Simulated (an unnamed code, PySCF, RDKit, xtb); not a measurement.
# C5H9ClO2: ranking a sample of isomers, part 2 of 3

Which of a sample of isomers of C5H9ClO2 is the most stable in the gas at 298.15 K, and what are its properties? The sample is small against all isomers, and the most stable one of this formula need not be in it.

xtb, the unnamed code and PySCF; isolated molecules. Earlier steps stand in the parts before.

## Step 6: After refinement

```tsv
label	spin	r2SCAN-D4/def2-SVP (kcal/mol)	B3LYP-D3(BJ)/def2-SVP, relaxed (kcal/mol)	time
c907a	singlet	0.0	0.0	1.7 min
c682a	singlet	8.0	8.2	52 s
c779b	singlet	16.2	15.3	39 s
```

c907a: Bond lengths: C1–C2 1.525 Å, C2–C3 1.525 Å, C2–C4 1.534 Å, C4–C5 1.514 Å, C2–Cl6 1.853 Å, C5–O7 1.207 Å, C5–O8 1.347 Å, C1–H9 1.099 Å, C1–H10 1.100 Å, C1–H11 1.100 Å, C3–H12 1.100 Å, C3–H13 1.099 Å, C3–H14 1.100 Å, C4–H15 1.102 Å, C4–H16 1.102 Å, O8–H17 0.973 Å. Some angles: C1–C2–C3 112.3°, C1–C2–C4 112.5°, C1–C2–Cl6 107.1°, C3–C2–C4 112.5°, C3–C2–Cl6 107.1°, C4–C2–Cl6 104.7°, C2–C4–C5 115.7°, C4–C5–O7 127.2°, C4–C5–O8 110.6°, O7–C5–O8 122.3°.

c682a: Bond lengths: C1–C2 1.506 Å, C3–C4 1.517 Å, C3–C5 1.525 Å, C5–Cl6 1.805 Å, C2–O7 1.207 Å, C2–O8 1.348 Å, C3–O8 1.438 Å, C1–H9 1.100 Å, C1–H10 1.101 Å, C1–H11 1.096 Å, C3–H12 1.104 Å, C4–H13 1.099 Å, C4–H14 1.099 Å, C4–H15 1.101 Å, C5–H16 1.099 Å, C5–H17 1.096 Å. Some angles: C1–C2–O7 125.7°, C1–C2–O8 110.8°, O7–C2–O8 123.5°, C4–C3–C5 114.4°, C4–C3–O8 106.7°, C5–C3–O8 110.8°, C3–C5–Cl6 112.6°, C2–O8–C3 117.9°, C2–C1–H9 110.2°, C2–C1–H10 109.1°.

c779b: Bond lengths: C1–C2 1.530 Å, C2–C3 1.526 Å, C2–C4 1.529 Å, C3–Cl6 1.815 Å, C4–O7 1.440 Å, C5–O7 1.338 Å, C5–O8 1.201 Å, C1–H9 1.101 Å, C1–H10 1.101 Å, C1–H11 1.101 Å, C2–H12 1.105 Å, C3–H13 1.098 Å, C3–H14 1.097 Å, C4–H15 1.099 Å, C4–H16 1.098 Å, C5–H17 1.111 Å. Some angles: C1–C2–C3 113.0°, C1–C2–C4 110.3°, C3–C2–C4 112.2°, C2–C3–Cl6 112.8°, C2–C4–O7 112.1°, C4–O7–C5 117.1°, O7–C5–O8 126.0°, C1–C2–H12 108.4°, C3–C2–H12 105.6°, C4–C2–H12 107.1°.

## Step 7: Vibrations and thermal terms

The lowest few in one piece go on as finalists. In this search the thermal terms come from GFN2-xTB at its own nearest minimum. The first, c907a:

start.xyz

```xyz
17
c907a
C     -1.752253    -0.409946    -0.226152
C     -0.255647    -0.257702     0.021368
C      0.172344    -0.854777     1.357264
C      0.225225     1.187546    -0.157235
C     -0.344984     2.195003     0.819161
Cl     0.616433    -1.211145    -1.306524
O     -1.127321     1.981920     1.713715
O      0.142621     3.425094     0.568584
H     -2.041073    -1.469649    -0.182258
H     -2.306012     0.143818     0.546018
H     -2.028361    -0.017944    -1.216181
H      1.261469    -0.777356     1.491070
H     -0.106563    -1.916823     1.408224
H     -0.328550    -0.313985     2.173435
H      1.323062     1.233979    -0.077325
H     -0.009148     1.542015    -1.173694
H     -0.256787     4.023602     1.223441
```

Command:

```sh
xtb start.xyz --gfn 2 --ohess tight
```

Output, cut to the lines that bear on the results:

```text
[...]
         ::                     SUMMARY                     ::
         :::::::::::::::::::::::::::::::::::::::::::::::::::::
         :: total energy             -28.004500544608 Eh    ::
         :: gradient norm              0.000290069315 Eh/a0 ::
         :: HOMO-LUMO gap              4.400879471236 eV    ::
         ::.................................................::
         :: SCC energy               -28.268676772705 Eh    ::
         :: -> isotropic ES            0.055498517381 Eh    ::
         :: -> anisotropic ES          0.000837104440 Eh    ::
         :: -> anisotropic XC          0.005602763863 Eh    ::
         :: -> dispersion             -0.012490032503 Eh    ::
         :: repulsion energy           0.264176228097 Eh    ::
         :: add. restraining           0.000000000000 Eh    ::
         :: total charge               0.000000000000 e     ::
         :::::::::::::::::::::::::::::::::::::::::::::::::::::
[...]
          | TOTAL ENERGY              -28.004500545083 Eh   |
          | TOTAL ENTHALPY            -27.859965231230 Eh   |
          | TOTAL FREE ENERGY         -27.904708179997 Eh   |
          | GRADIENT NORM               0.000283861740 Eh/α |
[...]
```

## Step 8: Zero-point energy and free-energy terms

As xtb prints them, at 298.15 K, with its own treatment of low modes:

```tsv
label	SMILES	spin	lowest mode (cm⁻¹)	zero-point (kcal/mol)	G − E (kcal/mol)
c907a	CC(C)(Cl)CC(=O)O	singlet	28	84.2	62.6
c682a	CC(=O)O[C@H](C)CCl	singlet	17i	83.7	61.1
c779b	C[C@H](CCl)COC=O	singlet	35	84.5	62.5
```

c682a keeps an imaginary mode, a small one that points to a nearly free motion; the harmonic terms are rough for it.

## Step 9: Energies at the top level

Each finalist gets a single point at CCSD(T)/def2-SVP + MP2/def2-TZVPP - MP2/def2-SVP.

c907a, CCSD(T)/def2-SVP:

input.yaml

```yaml
crystal:
  periodic: [false, false, false]
  atoms:
    - {symbol: C, position_ang: [-1.752253, -0.409946, -0.226152]}
    - {symbol: C, position_ang: [-0.255647, -0.257702, 0.021368]}
    - {symbol: C, position_ang: [0.172344, -0.854777, 1.357264]}
    - {symbol: C, position_ang: [0.225225, 1.187546, -0.157235]}
    - {symbol: C, position_ang: [-0.344984, 2.195003, 0.819161]}
    - {symbol: Cl, position_ang: [0.616433, -1.211145, -1.306524]}
    - {symbol: O, position_ang: [-1.127321, 1.981920, 1.713715]}
    - {symbol: O, position_ang: [0.142621, 3.425094, 0.568584]}
    - {symbol: H, position_ang: [-2.041073, -1.469649, -0.182258]}
    - {symbol: H, position_ang: [-2.306012, 0.143818, 0.546018]}
    - {symbol: H, position_ang: [-2.028361, -0.017944, -1.216181]}
    - {symbol: H, position_ang: [1.261469, -0.777356, 1.491070]}
    - {symbol: H, position_ang: [-0.106563, -1.916823, 1.408224]}
    - {symbol: H, position_ang: [-0.328550, -0.313985, 2.173435]}
    - {symbol: H, position_ang: [1.323062, 1.233979, -0.077325]}
    - {symbol: H, position_ang: [-0.009148, 1.542015, -1.173694]}
    - {symbol: H, position_ang: [-0.256787, 4.023602, 1.223441]}
basis:
  gaussian:
    orbitals: def2-SVP
correlation:
  method: ccsd_t
  frozen_orbitals: {H: 0, Cl: 5, O: 1, C: 1}
```

Command:

```sh
dft run input.yaml --threads 4 --pin off --max-ram 7830MiB --events-out events.jsonl --progress --plain --runs-dir runs
```

Output, cut to the lines that bear on the results:

```text
Warning: RAYON_NUM_THREADS=4 ignored (pool sized by the plan → 4); use --threads N
Functional definition: HF
  name "HF"
[...]
1615 factors; integrals over basis functions are off by at most 1.4e-3 eV
[...]
mean field -21862.54425853 eV, -803.4336825362 hartree, gradient 7.9e-7 eV, S^2 0.000000; 0 other end points of the search recorded, 0 dependent functions left out
12 core orbitals not correlated: weight in the atoms' cores, before any rotation towards them, 1.000 or more for the frozen orbitals, at most 0.000 for the correlated occupied ones
reference -21862.54425853 eV, -803.4336825362 hartree; 24, 24 occupied and 125, 125 virtual orbitals, 1615 factors
second order -32.68357657 eV of doubles, -0.00000000 eV of singles
cycle   1  -33.46363605 eV  change   -7.8e-1 eV  update   1.3e-1
[...]
cycle   9  -34.50499912 eV  change   -2.4e-5 eV  update   2.5e-5
perturbative correction -1.07983600 eV, -0.0396832409 hartree
Total energy: -21898.12909364 eV, -804.7414011063 hartree
```

Run time: 68 s. Hardware: 4 threads of Arm Neoverse V1, shared host; peak memory 1.8 GiB.

## Step 10: c907a at MP2/def2-TZVPP

Edit input.yaml of step 9 so:

```diff
@@ -21,6 +21,3 @@
 basis:
-  gaussian:
-    orbitals: def2-SVP
-correlation:
-  method: ccsd_t
-  frozen_orbitals: {H: 0, Cl: 5, O: 1, C: 1}
+  gaussian: {orbitals: def2-TZVPP}
+correlation: {method: mp2, frozen_orbitals: {H: 0, Cl: 5, O: 1, C: 1}}
```

Command:

```sh
dft run input.yaml --threads 4 --pin off --max-ram 7830MiB --events-out events.jsonl --progress --plain --runs-dir runs
```

Output, cut to the lines that bear on the results:

```text
Warning: RAYON_NUM_THREADS=4 ignored (pool sized by the plan → 4); use --threads N
Functional definition: HF
  name "HF"
[...]
2315 factors; integrals over basis functions are off by at most 1.1e-3 eV
[...]
mean field -21877.61041127 eV, -803.9873534373 hartree, gradient 2.8e-6 eV, S^2 0.000000; 0 other end points of the search recorded, 0 dependent functions left out
12 core orbitals not correlated: weight in the atoms' cores, before any rotation towards them, 1.000 or more for the frozen orbitals, at most 0.000 for the correlated occupied ones
reference -21877.61041127 eV, -803.9873534373 hartree; 24, 24 occupied and 349, 349 virtual orbitals, 2315 factors
second order -41.05006329 eV of doubles, -0.00000000 eV of singles
Total energy: -21918.66047456 eV, -805.4959154385 hartree
```

Run time: 15 s. Hardware: 4 threads of Arm Neoverse V1, shared host; peak memory 1.7 GiB.

## Step 11: c682a at CCSD(T)/def2-SVP

input.yaml

```yaml
crystal:
  periodic: [false, false, false]
  atoms:
    - {symbol: C, position_ang: [2.165683, -0.051352, 0.255043]}
    - {symbol: C, position_ang: [0.774778, 0.082487, 0.817398]}
    - {symbol: C, position_ang: [-1.404864, 0.928001, 0.327974]}
    - {symbol: C, position_ang: [-2.196749, 1.164823, -0.944212]}
    - {symbol: C, position_ang: [-1.470125, 2.073452, 1.332422]}
    - {symbol: Cl, position_ang: [-0.758983, 3.602326, 0.687745]}
    - {symbol: O, position_ang: [0.421590, -0.273548, 1.915432]}
    - {symbol: O, position_ang: [-0.046583, 0.675328, -0.072516]}
    - {symbol: H, position_ang: [2.134475, -0.559375, -0.720228]}
    - {symbol: H, position_ang: [2.583434, 0.953335, 0.085579]}
    - {symbol: H, position_ang: [2.797449, -0.606411, 0.958112]}
    - {symbol: H, position_ang: [-1.776547, 0.036838, 0.862530]}
    - {symbol: H, position_ang: [-1.822646, 2.058194, -1.464132]}
    - {symbol: H, position_ang: [-2.104631, 0.298934, -1.615391]}
    - {symbol: H, position_ang: [-3.261128, 1.314544, -0.707527]}
    - {symbol: H, position_ang: [-2.516754, 2.280754, 1.594258]}
    - {symbol: H, position_ang: [-0.915134, 1.815130, 2.241064]}
basis:
  gaussian:
    orbitals: def2-SVP
correlation:
  method: ccsd_t
  frozen_orbitals: {H: 0, Cl: 5, O: 1, C: 1}
```

Command:

```sh
dft run input.yaml --threads 4 --pin off --max-ram 7830MiB --events-out events.jsonl --progress --plain --runs-dir runs
```

Output, cut to the lines that bear on the results:

```text
Warning: RAYON_NUM_THREADS=4 ignored (pool sized by the plan → 4); use --threads N
Functional definition: HF
  name "HF"
[...]
1619 factors; integrals over basis functions are off by at most 1.3e-3 eV
[...]
mean field -21862.28661800 eV, -803.4242144215 hartree, gradient 8.3e-7 eV, S^2 0.000000; 0 other end points of the search recorded, 0 dependent functions left out
12 core orbitals not correlated: weight in the atoms' cores, before any rotation towards them, 1.000 or more for the frozen orbitals, at most 0.000 for the correlated occupied ones
reference -21862.28661800 eV, -803.4242144215 hartree; 24, 24 occupied and 125, 125 virtual orbitals, 1619 factors
second order -32.40271066 eV of doubles, -0.00000000 eV of singles
cycle   1  -33.26239877 eV  change   -8.6e-1 eV  update   1.3e-1
[...]
cycle   9  -34.32610000 eV  change   -3.5e-5 eV  update   3.0e-5
perturbative correction -1.06048843 eV, -0.0389722310 hartree
Total energy: -21897.67320643 eV, -804.7246475604 hartree
```

Wall time 69 s (4 threads of Arm Neoverse V1, shared host); peak memory 1.8 GiB.

## Step 12: Free energies and the winner

Energies in kcal/mol from c907a; G adds the thermal terms to the CCSD(T)/def2-SVP + MP2/def2-TZVPP - MP2/def2-SVP energy. The columns left of the relaxed level are at the tight-binding geometries.

```tsv
label	SMILES	spin	GFN2-xTB	HF/STO-3G	r2SCAN-D4/def2-SVP	B3LYP-D3(BJ)/def2-SVP	HF/def2-SVP	MP2/def2-SVP	CCSD(T)/def2-SVP + MP2/def2-TZVPP - MP2/def2-SVP	G	share at equilibrium	T1
c907a	CC(C)(Cl)CC(=O)O	singlet	0.0	0.0	0.0	0.0	0.0	0.0	0.0	0.0	100.0 %	0.012
c682a	CC(=O)O[C@H](C)CCl	singlet	5.6	-3.1	8.0	8.2	5.9	12.4	9.8	8.3	< 0.1 %	0.013
c779b	C[C@H](CCl)COC=O	singlet	12.8	5.8	16.2	15.3	14.9	18.7	16.7	16.5	< 0.1 %	0.013
```

Lowest found: c907a, `CC(C)(Cl)CC(=O)O`, a singlet. Bond lengths: C1–C2 1.525 Å, C2–C3 1.525 Å, C2–C4 1.534 Å, C4–C5 1.514 Å, C2–Cl6 1.853 Å, C5–O7 1.207 Å, C5–O8 1.347 Å, C1–H9 1.099 Å, C1–H10 1.100 Å, C1–H11 1.100 Å, C3–H12 1.100 Å, C3–H13 1.099 Å, C3–H14 1.100 Å, C4–H15 1.102 Å, C4–H16 1.102 Å, O8–H17 0.973 Å. Some angles: C1–C2–C3 112.3°, C1–C2–C4 112.5°, C1–C2–Cl6 107.1°, C3–C2–C4 112.5°, C3–C2–Cl6 107.1°, C4–C2–Cl6 104.7°, C2–C4–C5 115.7°, C4–C5–O7 127.2°, C4–C5–O8 110.6°, O7–C5–O8 122.3°.

```xyz
17

C    -1.7523   -0.4099   -0.2262
C    -0.2556   -0.2577    0.0214
C     0.1723   -0.8548    1.3573
C     0.2252    1.1875   -0.1572
C    -0.3450    2.1950    0.8192
Cl    0.6164   -1.2111   -1.3065
O    -1.1273    1.9819    1.7137
O     0.1426    3.4251    0.5686
H    -2.0411   -1.4696   -0.1823
H    -2.3060    0.1438    0.5460
H    -2.0284   -0.0179   -1.2162
H     1.2615   -0.7774    1.4911
H    -0.1066   -1.9168    1.4082
H    -0.3286   -0.3140    2.1734
H     1.3231    1.2340   -0.0773
H    -0.0091    1.5420   -1.1737
H    -0.2568    4.0236    1.2234
```

## Step 13: Density, orbitals and dipole (PBE0/def2-SVPD)

input.yaml

```yaml
crystal:
  periodic: [false, false, false]
  atoms:
    - {symbol: C, position_ang: [-1.752253, -0.409946, -0.226152]}
    - {symbol: C, position_ang: [-0.255647, -0.257702, 0.021368]}
    - {symbol: C, position_ang: [0.172344, -0.854777, 1.357264]}
    - {symbol: C, position_ang: [0.225225, 1.187546, -0.157235]}
    - {symbol: C, position_ang: [-0.344984, 2.195003, 0.819161]}
    - {symbol: Cl, position_ang: [0.616433, -1.211145, -1.306524]}
    - {symbol: O, position_ang: [-1.127321, 1.981920, 1.713715]}
    - {symbol: O, position_ang: [0.142621, 3.425094, 0.568584]}
    - {symbol: H, position_ang: [-2.041073, -1.469649, -0.182258]}
    - {symbol: H, position_ang: [-2.306012, 0.143818, 0.546018]}
    - {symbol: H, position_ang: [-2.028361, -0.017944, -1.216181]}
    - {symbol: H, position_ang: [1.261469, -0.777356, 1.491070]}
    - {symbol: H, position_ang: [-0.106563, -1.916823, 1.408224]}
    - {symbol: H, position_ang: [-0.328550, -0.313985, 2.173435]}
    - {symbol: H, position_ang: [1.323062, 1.233979, -0.077325]}
    - {symbol: H, position_ang: [-0.009148, 1.542015, -1.173694]}
    - {symbol: H, position_ang: [-0.256787, 4.023602, 1.223441]}
basis:
  gaussian:
    orbitals: def2-SVPD
hamiltonian:
  xc: pbe0
output: {forces: true, orbitals: {seedname: orbitals}}
```

Command:

```sh
dft run input.yaml --threads 4 --pin off --max-ram 7830MiB --events-out events.jsonl --progress --plain --runs-dir runs
```

Output, cut to the lines that bear on the results:

```text
Warning: RAYON_NUM_THREADS=4 ignored (pool sized by the plan → 4); use --threads N
Functional definition: PBE0
  name "PBE0"
[...]
2077 factors; their error is unknown
[...]
mean field -21924.84655198 eV, -805.7232495906 hartree, gradient 2.8e-5 eV, S^2 0.000000; 0 other end points of the search recorded, 0 dependent functions left out
[...]
reference -21924.84659804 eV, -805.7232512833 hartree; 36, 36 occupied and 209, 209 virtual orbitals, 2077 factors
[...]
Atom 12 at    -0.106563    -1.916823     1.408224 Å, force     0.009353     0.078538    -0.008539 eV/Å
Atom 13 at    -0.328550    -0.313985     2.173435 Å, force     0.009515    -0.023003    -0.048496 eV/Å
Atom 14 at     1.323062     1.233979    -0.077325 Å, force    -0.049100     0.010125     0.005772 eV/Å
Atom 15 at    -0.009148     1.542015    -1.173694 Å, force     0.004495    -0.002891     0.050652 eV/Å
Atom 16 at    -0.256787     4.023602     1.223441 Å, force     0.124425    -0.118750    -0.185335 eV/Å
Dipole moment:    -0.035936     0.341731     0.138966 e Å
```

Wall time 9.9 s (4 threads of Arm Neoverse V1, shared host); peak memory 0.98 GiB.

## Step 14: Electronic excitations (TD-PBE0/def2-SVPD)

An in-house driver calls PySCF's response routines at TD-PBE0/def2-SVPD; it has no typed input.

Output:

```text
coarse grid: 14808 points
cycle   1  E = -805.4449967473  dE =  9.220e-01  |g| = 9.174e-01  |ddm| = 7.775e+00
cycle   2  E = -805.1184868428  dE =  3.265e-01  |g| = 1.608e+00  |ddm| = 3.528e+00
cycle   3  E = -805.6003443097  dE = -4.819e-01  |g| = 2.791e-01  |ddm| = 2.530e+00
cycle   4  E = -805.6151441126  dE = -1.480e-02  |g| = 7.496e-02  |ddm| = 3.995e-01
cycle   5  E = -805.6160190040  dE = -8.749e-04  |g| = 2.695e-02  |ddm| = 1.162e-01
cycle   6  E = -805.6161839019  dE = -1.649e-04  |g| = 4.319e-03  |ddm| = 6.247e-02
cycle   7  E = -805.6161878370  dE = -3.935e-06  |g| = 1.633e-03  |ddm| = 1.432e-02
final grid: 138552 points
cycle   8  E = -805.7232672732  dE = -3.859e-05  |g| = 1.207e-02  |ddm| = 1.845e-01
cycle   9  E = -805.7232160565  dE =  5.122e-05  |g| = 1.986e-02  |ddm| = 6.374e-02
cycle  10  E = -805.7232982152  dE = -8.216e-05  |g| = 2.357e-03  |ddm| = 3.569e-02
cycle  11  E = -805.7232992869  dE = -1.072e-06  |g| = 5.429e-04  |ddm| = 3.506e-03
cycle  12  E = -805.7232993424  dE = -5.550e-08  |g| = 1.579e-04  |ddm| = 1.191e-03
cycle  13  E = -805.7232993479  dE = -5.503e-09  |g| = 2.886e-05  |ddm| = 3.197e-04
cycle  14  E = -805.7232993480  dE = -1.862e-10  |g| = 7.683e-06  |ddm| = 9.513e-05
converged SCF energy = -805.7232993480

Static polarisability (au): isotropic 82.726, principal 71.253 81.428 95.495

Singlet excitations
state   eV       nm        f      main configurations
  1   5.8438    212.2   0.00007   H->L 0.62, H-2->L 0.35
  2   6.9181    179.2   0.00032   H-1->L+1 0.97
  3   6.9707    177.9   0.00063   H->L+1 0.60, H-2->L+1 0.37
  4   7.1937    172.4   0.00176   H-1->L 0.98
  5   7.2171    171.8   0.00028   H-2->L 0.63, H->L 0.36
  6   7.5112    165.1   0.09277   H->L+2 0.67, H-2->L+2 0.21
  7   7.6653    161.7   0.01810   H-2->L+1 0.57, H->L+1 0.35
  8   7.8842    157.3   0.03226   H-1->L+2 0.84, H-1->L+3 0.14

Triplet excitations (Tamm-Dancoff, eV): 5.3050 6.1655 6.2209
```

The roots found:

```tsv
excited state	energy (eV)	strength
1	5.844	0.0001
2	6.918	0.0003
3	6.971	0.0006
4	7.194	0.0018
5	7.217	0.0003
6	7.511	0.0928
7	7.665	0.0181
8	7.884	0.0323
```

## Step 15: NMR shieldings (GIAO PBE0/pcSseg-1)

An in-house driver calls PySCF's response routines at GIAO PBE0/pcSseg-1; it has no typed input.

Output:

```text
coarse grid: 14808 points
cycle   1  E = -805.7868066461  dE =  9.908e-01  |g| = 9.571e-01  |ddm| = 3.562e+00
cycle   2  E = -805.4631981468  dE =  3.236e-01  |g| = 1.643e+00  |ddm| = 1.812e+00
cycle   3  E = -805.9479914417  dE = -4.848e-01  |g| = 2.939e-01  |ddm| = 1.296e+00
cycle   4  E = -805.9636971943  dE = -1.571e-02  |g| = 7.845e-02  |ddm| = 2.331e-01
cycle   5  E = -805.9645948679  dE = -8.977e-04  |g| = 2.719e-02  |ddm| = 5.762e-02
cycle   6  E = -805.9647550542  dE = -1.602e-04  |g| = 4.862e-03  |ddm| = 2.432e-02
cycle   7  E = -805.9647598550  dE = -4.801e-06  |g| = 1.844e-03  |ddm| = 6.513e-03
final grid: 138552 points
cycle   8  E = -806.0331940663  dE = -3.569e-05  |g| = 1.311e-02  |ddm| = 3.175e-02
cycle   9  E = -806.0331377717  dE =  5.629e-05  |g| = 2.132e-02  |ddm| = 2.640e-02
cycle  10  E = -806.0332285417  dE = -9.077e-05  |g| = 2.625e-03  |ddm| = 1.702e-02
cycle  11  E = -806.0332297565  dE = -1.215e-06  |g| = 6.872e-04  |ddm| = 2.000e-03
cycle  12  E = -806.0332298374  dE = -8.093e-08  |g| = 1.747e-04  |ddm| = 6.381e-04
cycle  13  E = -806.0332298439  dE = -6.445e-09  |g| = 2.978e-05  |ddm| = 1.483e-04
cycle  14  E = -806.0332298440  dE = -1.801e-10  |g| = 8.299e-06  |ddm| = 2.972e-05
converged SCF energy = -806.0332298440

GIAO shielding tensors (ppm)
atom      isotropic    diamagn.    paramagn.     s11        s22        s33       span
  0 C      152.163     247.686     -95.523    135.714    139.512    181.262     45.548
  1 C      108.352     245.436    -137.085     78.939     88.426    157.690     78.751
  2 C      152.152     247.982     -95.830    135.719    139.485    181.252     45.533
  3 C      135.732     250.988    -115.256    115.199    121.757    170.240     55.041
  4 C        7.848     250.981    -243.133    -94.991     42.716     75.820    170.811
  5 Cl     625.136    1149.099    -523.963    410.202    423.204   1042.003    631.802
  6 O     -104.539     403.830    -508.369   -356.551   -228.302    271.236    627.787
  7 O      114.229     388.284    -274.055    -47.325    133.871    256.141    303.466
  8 H       29.607      30.108      -0.500     26.169     27.541     35.112      8.943
  9 H       28.913      30.492      -1.579     23.885     28.277     34.577     10.692
 10 H       29.855      30.235      -0.380     26.619     27.530     35.417      8.798
 11 H       29.855      30.451      -0.596     26.620     27.528     35.416      8.796
 12 H       29.607      30.319      -0.712     26.168     27.542     35.112      8.944
 13 H       28.906      30.794      -1.889     23.872     28.271     34.573     10.701
 14 H       28.416      30.901      -2.484     24.097     28.585     32.567      8.469
 15 H       28.415      30.826      -2.411     24.092     28.583     32.570      8.477
 16 H       25.416      27.539      -2.123     19.855     22.546     33.847     13.992
```

Isotropic shieldings, averaged over atoms that the bond graph makes equivalent (absolute, not shifts):

```tsv
atoms	shielding (ppm)
C1, C3	152.2
C2	108.4
C4	135.7
C5	7.8
Cl6	625.1
O7	-104.5
O8	114.2
H9, H10, H11, H12, H13, H14	29.46
H15, H16	28.42
H17	25.42
```

(Continued in part 3 of 3.)
